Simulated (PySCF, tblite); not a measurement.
**C₄H₅BrF radical: geometry, infrared bands and EPR parameters**

Aim: predict the infrared bands and EPR parameters of C₄H₅BrF radical (`F[CH]C1(Br)CC1`).

Computed with tblite 0.8.0 and PySCF 2.14.0, with density-fitted response routines of our own, on a single molecule in the gas phase. Atoms count from 0, in the outputs and in this text.

## 1. The molecule as given

11 atoms, charge 0, multiplicity 2; geometry from: force field or distance geometry start.

Bonds of the start (Å): F0–C1 1.34, C1–C2 1.44, C2–Br3 1.90, C2–C4 1.52, C4–C5 1.51, C5–C2 1.52, C1–H6 1.09, C4–H7 1.08, C4–H8 1.08, C5–H9 1.08, C5–H10 1.08.

## 2. Optimising the geometry with GFN2-xTB

What the job is given:

```
{"job": {"kind": "relax", "xc": "GFN2-xTB", "basis": "xTB"}, "charge": 0, "multiplicity": 2}
F      1.936500     0.373200    -1.410500
C      1.523800     0.246000    -0.141400
C      0.289700    -0.394800     0.238600
Br     0.474200    -2.046900     1.160800
C     -0.882400     0.486700     0.631400
C     -0.911500    -0.249600    -0.686000
H      2.268300     0.624300     0.555500
H     -1.548700     0.158600     1.409300
H     -0.752500     1.562200     0.592600
H     -1.597900    -1.082600    -0.779400
H     -0.794100     0.325700    -1.596700
```

Run with:

```bash
$ OMP_NUM_THREADS=1 python probes_run.py task.json out
```

This one command runs all jobs of the session in turn.

The log of the run:

```text
step      E/eV     max force
  0    -539.38421    2.010
  1    -539.44995    0.987
  2    -539.48537    0.294
  3    -539.49467    0.226
  4    -539.50027    0.228
  5    -539.50473    0.155
  6    -539.50785    0.169
  7    -539.51114    0.168
  8    -539.51439    0.165
  9    -539.51714    0.146
 10    -539.51944    0.135
 11    -539.52204    0.143
 12    -539.52543    0.162
 13    -539.52864    0.166
 14    -539.53059    0.103
 15    -539.53160    0.083
 16    -539.53227    0.072
 17    -539.53304    0.077
 18    -539.53374    0.060
 19    -539.53415    0.042
 20    -539.53432    0.036
 21    -539.53442    0.028
 22    -539.53449    0.020
 23    -539.53454    0.023
 24    -539.53458    0.018
 25    -539.53462    0.020
 26    -539.53465    0.017
 27    -539.53469    0.022
 28    -539.53473    0.021
 29    -539.53475    0.013
 30    -539.53478    0.012
 31    -539.53479    0.012
 32    -539.53480    0.013
 33    -539.53482    0.012
 34    -539.53483    0.011
 35    -539.53485    0.013
 36    -539.53487    0.014
 37    -539.53489    0.011
 38    -539.53490    0.010
 39    -539.53491    0.009
```

Step by step: (not every step is listed)

```
step  energy from step 0 (eV)  largest force (eV/Å)
   0                   0.0000                2.0097
   1                  -0.0657                0.9867
   2                  -0.1012                0.2944
   3                  -0.1105                0.2262
   4                  -0.1161                0.2283
   5                  -0.1205                0.1555
   6                  -0.1236                0.1690
   7                  -0.1269                0.1677
   8                  -0.1302                0.1646
  10                  -0.1352                0.1350
  12                  -0.1412                0.1618
  14                  -0.1464                0.1029
  16                  -0.1481                0.0723
  18                  -0.1495                0.0600
  20                  -0.1501                0.0364
  22                  -0.1503                0.0203
  24                  -0.1504                0.0180
  26                  -0.1504                0.0170
  28                  -0.1505                0.0212
  30                  -0.1506                0.0120
  32                  -0.1506                0.0135
  34                  -0.1506                0.0114
  35                  -0.1506                0.0128
  36                  -0.1507                0.0136
  37                  -0.1507                0.0112
  38                  -0.1507                0.0105
  39                  -0.1507                0.0088
```

Distances of close pairs at the start and the end, largest changes first:

| bond | before (Å) | after (Å) | change (Å) |
| --- | --- | --- | --- |
| C2–Br3 | 1.901 | 2.072 | +0.171 |
| C2–C5 | 1.523 | 1.492 | -0.031 |
| C1–C2 | 1.442 | 1.415 | -0.027 |
| C2–C4 | 1.518 | 1.504 | -0.015 |
| C4–C5 | 1.509 | 1.498 | -0.012 |
| C1–H6 | 1.088 | 1.077 | -0.011 |
| C5–H9 | 1.083 | 1.079 | -0.004 |
| C4–H8 | 1.084 | 1.080 | -0.004 |

The final coordinates are the input of the step that follows.

## 3. Harmonic vibrations with GFN2-xTB

What the job is given:

```
{"job": {"kind": "ir", "xc": "GFN2-xTB", "basis": "xTB"}, "charge": 0, "multiplicity": 2}
F      1.942273     0.303029    -1.428710
C      1.541586     0.297123    -0.147672
C      0.283739    -0.260779     0.182124
Br     0.498278    -2.022156     1.252654
C     -0.937103     0.501193     0.618237
C     -0.919361    -0.211956    -0.698771
H      2.341784     0.470612     0.552257
H     -1.530795     0.088017     1.419013
H     -0.863443     1.578376     0.634102
H     -1.510975    -1.108410    -0.802032
H     -0.840558     0.367622    -1.607165
```

The log of the run:

```text
mode    cm-1     km/mol
  1     -18.2      3.19
  2     187.3      1.15
  3     202.0      1.60
  4     234.3      6.67
  5     253.8      0.53
  6     351.5      0.10
  7     513.9     28.83
  8     544.7     34.52
  9     786.9      0.53
 10     811.2     12.49
 11     928.8      1.37
 12     963.7      3.45
 13    1018.3      2.06
 14    1062.9     15.45
 15    1073.8     11.79
 16    1099.7     71.26
 17    1133.0      1.02
 18    1157.5     39.23
 19    1267.2     46.50
 20    1407.7     31.10
 21    1419.2     10.54
 22    1474.6      5.95
 23    3086.9      3.06
 24    3089.0      4.75
 25    3102.4      0.88
 26    3106.8     19.47
 27    3115.0     19.23
```

Which atoms move in the most intense modes:

| cm⁻¹ | km/mol | atoms |
| --- | --- | --- |
| 514 | 28.8 | H6 49 %, C1 39 % |
| 545 | 34.5 | C2 30 %, F0 25 %, C1 14 % |
| 1100 | 71.3 | C1 18 %, C5 18 %, F0 16 %, H10 13 % |
| 1158 | 39.2 | H6 48 %, F0 13 %, C1 11 % |
| 1267 | 46.5 | H6 40 %, C1 32 % |
| 1408 | 31.1 | C2 30 %, H9 22 %, H10 17 %, C1 16 % |
| 3107 | 19.5 | H6 92 % |
| 3115 | 19.2 | H9 46 %, H7 23 %, H8 12 % |

## 4. g tensor and hyperfine couplings: B3LYP/def2-TZVP-core+pcH-1

Same as in step 3 but for these lines:

```diff
@@ -1,2 +1,2 @@
-{"job": {"kind": "ir", "xc": "GFN2-xTB", "basis": "xTB"}, "charge": 0, "multiplicity": 2}
+{"job": {"kind": "epr", "basis": "pcH-1"}, "charge": 0, "multiplicity": 2}
 F      1.942273     0.303029    -1.428710
```

Method: UKS B3LYP, def2-TZVP-core on Br, pcH-1 on C F H, non-relativistic, mean-field spin-orbit, GIAO.

The log of the run:

```text
UKS, coarse grid
  cycle   1  E = -2829.31859680  |g| = 1.59e+00
  cycle   2  E = -2829.27294335  |g| = 7.25e-01
  cycle   3  E = -2829.29961943  |g| = 5.46e-01
  cycle   4  E = -2829.39555078  |g| = 1.05e-01
  cycle   5  E = -2829.39786097  |g| = 2.73e-02
  cycle   6  E = -2829.39816675  |g| = 9.92e-03
  cycle   7  E = -2829.39822505  |g| = 2.37e-03
  cycle   8  E = -2829.39822752  |g| = 1.39e-03
  cycle   9  E = -2829.39822950  |g| = 4.74e-04
UKS, final grid
  cycle   1  E = -2829.39814315  |g| = 4.79e-04
  cycle   2  E = -2829.39814307  |g| = 6.37e-04
  cycle   3  E = -2829.39814323  |g| = 7.39e-05
  cycle   4  E = -2829.39814324  |g| = 4.03e-05
  cycle   5  E = -2829.39814324  |g| = 1.64e-05
E = -2829.39814324 Eh   <S^2> = 0.7565 (exact 0.7500)
g shifts (ppm)      1          2          3
  rmc          -239       -239       -239
  gc             18         72         57
  oz_so          71       8433      26535
  total        -149       8267      26353
hyperfine (MHz)  atom isotope    a_iso     a_fc   dipolar eigenvalues
    0   19F     160.97     160.53   -264.52   -229.30    493.81
    1   13C     106.67     106.65    -76.03    -74.04    150.07
    2   13C      -1.57      -1.26     -8.44      2.53      5.92
    3  79Br     166.67     143.82   -161.34   -152.36    313.70
    4   13C      31.41      31.52     -3.88     -3.67      7.56
    5   13C      -0.26      -0.27     -1.40     -0.45      1.85
    6    1H     -55.79     -55.84    -33.00     -3.32     36.32
    7    1H       8.35       8.31     -2.75     -0.95      3.70
    8    1H      -2.18      -2.18     -4.81     -1.67      6.48
    9    1H      -4.57      -4.56     -1.70     -0.99      2.69
   10    1H       3.52       3.51     -3.03     -2.29      5.32
```

It took 2 min on 1 thread of Arm Neoverse V1, shared host; peak memory 1 GiB.

Principal g values 2.00217, 2.01059, 2.02867; g(iso) = 2.01381, against 2.00232 for a free electron.

Hyperfine couplings; where a row names several nuclei, a(iso) is their mean (it holds for fast rotation or exchange) and the dipolar term the largest among them:

| nuclei | isotope | a(iso) (MHz) | a(iso) (G, at g = 2.0023) | largest dipolar term (MHz) |
| --- | --- | --- | --- | --- |
| Br3 | 79Br | 166.7 | 59.5 | 313.7 |
| F0 | 19F | 161.0 | 57.4 | 493.8 |
| C1 | 13C | 106.7 | 38.1 | 150.1 |
| H6 | 1H | -55.8 | -19.9 | 36.3 |
| C4, C5 | 13C | 15.6 | 5.6 | 7.6 |
| H7, H9 | 1H | 1.9 | 0.7 | 3.7 |
| C2 | 13C | -1.6 | -0.6 | -8.4 |
| H8, H10 | 1H | 0.7 | 0.2 | 6.5 |

Mulliken spin populations:

| atom | value (e) |
| --- | --- |
| F0 | 0.07 |
| C1 | 0.81 |
| C2 | -0.06 |
| Br3 | 0.18 |
| C4 | 0.03 |
| C5 | 0.00 |
| H6 | -0.04 |
| H7 | 0.00 |
| H8 | 0.00 |
| H9 | 0.00 |
| H10 | 0.00 |

In first order the couplings over 0.8 MHz of 79Br, 19F, 1H give 48 distinct lines over 257.1 G, if the averaged nuclei exchange fast; the same motion can average rows kept apart here too.

Orbitals, density, ELF and potential are computed afterwards from the orbital file.

ELF in a plane through or near 4 of the atoms.

Values, 10 rows by 14 columns:
```
0.00 0.00 0.00 0.00 0.00 0.00 0.00 0.00 0.00 0.00 0.00 0.00 0.00 0.00
0.00 0.00 0.00 0.00 0.00 0.00 0.00 0.00 0.00 0.00 0.00 0.00 0.00 0.00
0.00 0.00 0.00 0.03 0.06 0.01 0.04 0.92 0.92 0.16 0.00 0.00 0.00 0.00
0.00 0.00 0.18 0.74 0.85 0.53 0.03 0.99 0.99 0.38 0.03 0.00 0.00 0.00
0.00 0.00 0.21 0.73 0.78 0.28 0.35 0.71 0.41 0.63 0.15 0.01 0.00 0.00
0.00 0.00 0.01 0.19 0.66 0.84 0.25 0.46 0.35 0.23 0.04 0.00 0.00 0.00
0.00 0.00 0.06 0.39 0.18 0.09 0.56 0.45 0.04 0.27 0.23 0.01 0.00 0.00
0.00 0.00 0.00 0.00 0.05 0.56 0.75 0.72 0.36 0.02 0.00 0.00 0.00 0.00
0.00 0.00 0.00 0.00 0.14 0.57 0.75 0.74 0.48 0.07 0.00 0.00 0.00 0.00
0.00 0.00 0.00 0.00 0.00 0.03 0.08 0.08 0.02 0.00 0.00 0.00 0.00 0.00
```
The map spans 9.8 Å across and 9.2 Å up, centred on the molecule. Atoms in the plane (x, y in Å): F0 (-2.1, 1.1), C2 (-0.2, -0.3), C5 (0.8, 0.7), H10 (0.6, 1.7).

On the surface of density 0.002 e/bohr³ the electrostatic potential runs from -0.73 V near Br3 to 1.25 V near H6.

The spin density lies nearest to C1 55 %; Br3 17 %; F0 11 %; H6 7 %.

## 5. Results

| quantity | value |
| --- | --- |
| strongest single infrared mode (GFN2-xTB) | 1100 cm⁻¹, 71 km/mol |
| zero-point energy (GFN2-xTB) | 47.7 kcal/mol |
| g(iso) (B3LYP) | 2.01381 |
| ⟨S²⟩ | 0.756 (exact 0.75) |
| largest a(iso) (averaged by class) | 79Br on Br3, 166.7 MHz |
| potential on the surface of density 0.002 e/bohr³, 1st and 99th percentile | -0.73 V and 1.25 V |

In words: The optimisation took 39 steps and gained 0.151 eV; among the close pairs (by a distance rule), C2–Br3 changed most, from 1.901 to 2.072 Å. The lowest mode is slightly imaginary (18i cm⁻¹), a soft motion within the noise of the Hessian, so the minimum is not strictly shown. The strongest single mode, at 1100 cm⁻¹, is spread over several atoms, C1, C5, F0, H10 among them. Unscaled tight-binding wavenumbers are off by several per cent, some by more. Its intensities can rank the bands wrongly. Most of the unpaired spin sits on C1 (0.81 e). The isotropic g lies 11.5 ppt above the free-electron value. The hyperfine terms hold no scalar relativity, which the heavier nuclei need. The conformer search (at its own cheap level) found a structure 3.5 kcal/mol lower, so these spectra needn't be the molecule's.
